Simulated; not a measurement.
# MnMoSe2F2: a trial structure relaxed

The task: take a trial cell of MnMoSe2F2 to zero force and stress.

Computed with an electronic-structure code (DFT PBE+D3(BJ), scalar-relativistic, plane waves, PAW, unless a step's input says otherwise).

1 further run of the same task is left out (it didn't finish).

## Step 1: Starting point

It takes space group P3m1 (No. 156, trigonal). Conventional cell: a = 3.311 Å, b = 3.311 Å, c = 23.000 Å, α = 90.00°, β = 90.00°, γ = 120.00°. Mn (site symmetry 3m) is surrounded by 4 F at 1.99 to 2.01 Å. Mo (site symmetry 3m) is surrounded by 6 Se at 2.49 Å. Se (site symmetry 3m) has 3 Mo at 2.49 Å as nearest neighbours. F (site symmetry 3m) is surrounded by 3 Mn at 2.01 Å. Around F (site symmetry 3m) lie 1 Mn at 1.99 Å.

As a file:

```xyz
6
Lattice="3.3107 0.0000 0.0000 -1.6554 2.8672 0.0000 0.0000 0.0000 23.0000" Properties=species:S:1:pos:R:3 pbc="T T F"
Mn    1.6554    0.9557   15.1916
Mo    0.0000    0.0000    8.7751
Se    1.6554    0.9557   10.3635
Se    1.6554    0.9557    7.1867
F     0.0000    1.9115   15.8133
F     1.6554    0.9557   13.1985
```

A structure generator made this guess: two kinds of sheet as a bilayer. Its size is a rough estimate.

Only a and b are periodic; c spans vacuum, so the box's volume, pressure and space group aren't properties of the sheet.

## Step 2: The guess as it stands, on a coarse mesh

The input, input.yaml:

```yaml
crystal:
  lattice:
    - [3.31073395, 0.0, 0.0]
    - [-1.65536696, 2.86717957, 0.0]
    - [0.0, 0.0, 23.0]
  atoms:
    - { symbol: Mn, position: [0.66666667, 0.33333333, 0.66050337], spin: -4.0 }
    - { symbol: Mo, position: [0.0, 0.0, 0.38152808], spin: -1.0 }
    - { symbol: Se, position: [0.66666667, 0.33333333, 0.45058878] }
    - { symbol: Se, position: [0.66666667, 0.33333333, 0.31246738] }
    - { symbol: F, position: [0.33333333, 0.66666667, 0.68753262] }
    - { symbol: F, position: [0.66666667, 0.33333333, 0.57384965] }
  periodic: [true, true, false]
basis:
  ecutwfc: 420
kpoints:
  mp_grid: { grid: [6, 6, 1] }
hamiltonian:
  xc: pbe
  dispersion: d3bj
scf:
  occupations: { method: gaussian, width: 0.1 }
  lower_state_search: "off"
output:
  forces: true
  stress: true
  eigenvalues: true
  populations: true
magnetization:
  spin_polarized: true
```

Command:

```console
$ dft run input.yaml --threads 1 --pin off --max-ram 2560MiB --backend cpu --events-out ev --progress --plain --runs-dir out
```

The log of the run, shortened:

```text
Warning: crystal.periodic: the lattice vector that does not repeat stood 0.000° off the slab's normal, 23.000 Å along it as the deck builds it. The run solves the slab on a vector along the normal, 41.053 Å long, with every atom where it was (on the deck's vector they left 14.37 Å outside [...]
Warning: the atoms were moved onto the symmetric positions of the space group found under crystal.symmetry.tolerance 1.0e-5 (fractional; no operation is sought that the atoms, as they stand in a round, miss by more than twice it, and no atom is moved by as much as it), and the run uses [...]
Warning: RAYON_NUM_THREADS=1 ignored (pool sized by the plan → 1); use --threads N
[...]
Pseudopotentials: kind: paw
Pseudopotential: Mn, paw, valence charge 15, recommended cutoff 420 eV (normal), Mn.paw
Pseudopotential: Mo, paw, valence charge 14, recommended cutoff 420 eV (normal), Mo.paw
Pseudopotential: Se, paw, valence charge 16, recommended cutoff 420 eV (normal), Se.paw
[...]
  atom   1  Mn    -0.00000000     0.00000000    -3.54005029
  atom   2  Mo     0.00000000    -0.00000000     0.13294217
  atom   3  Se     0.00000000    -0.00000000     1.26542973
  atom   4  Se    -0.00000000     0.00000000    -1.40693460
  atom   5  F      0.00000000    -0.00000000     1.06553209
  atom   6  F      0.00000000    -0.00000000     2.48308867
[...]
--- 2D stress c σ (N/m, compression-positive) ---
        7.507881       0.000000       0.000000
        0.000000       7.507881       0.000000
        0.000000       0.000000       0.000000
  P = ½ c Tr σ = 7.5079 N/m
--- Band table (eV; the first three rows and the last of 14) ---
[...]
  ° read free of the cell's end (the report's vacuum.weakly_bound_levels)
  °? not known for the slab's own: over its row's bound_up_to_ev there, or no deeper under its free states than its continued_xc_part_ev in size
--- Löwdin populations: 6 sites ---
  site symbol       q [e]    m [muB]
     0     Mn     13.7920    -4.6508
     1     Mo     13.7808     0.0354
     2     Se     15.8845     0.0305
     3     Se     16.0219    -0.0029
     4      F      7.6180    -0.1657
     5      F      7.5708    -0.1808
  spilling = 0.004425 (of n_electrons = 75.000000)
```

It took 32 s on 1 thread of Intel Xeon 6975P-C (Granite Rapids), shared host; peak memory 0.75 GiB.

By site:

```csv
atom,moment in the atom's sphere (μB),Löwdin electrons
Mn1,-3.89,13.79
Mo2,0.03,13.78
Se3,0.02,15.88
Se4,0.00,16.02
F5,-0.14,7.62
F6,-0.14,7.57
```

The Löwdin counts miss 0.33 of the 75 electrons, which the atomic orbitals do not span, so they are no charges.

From the probe: largest force 3.54 eV/Å, gap on this mesh 0.04 eV. A cheap, loose relaxation comes first.

(Part 1 of 3 ends here.)
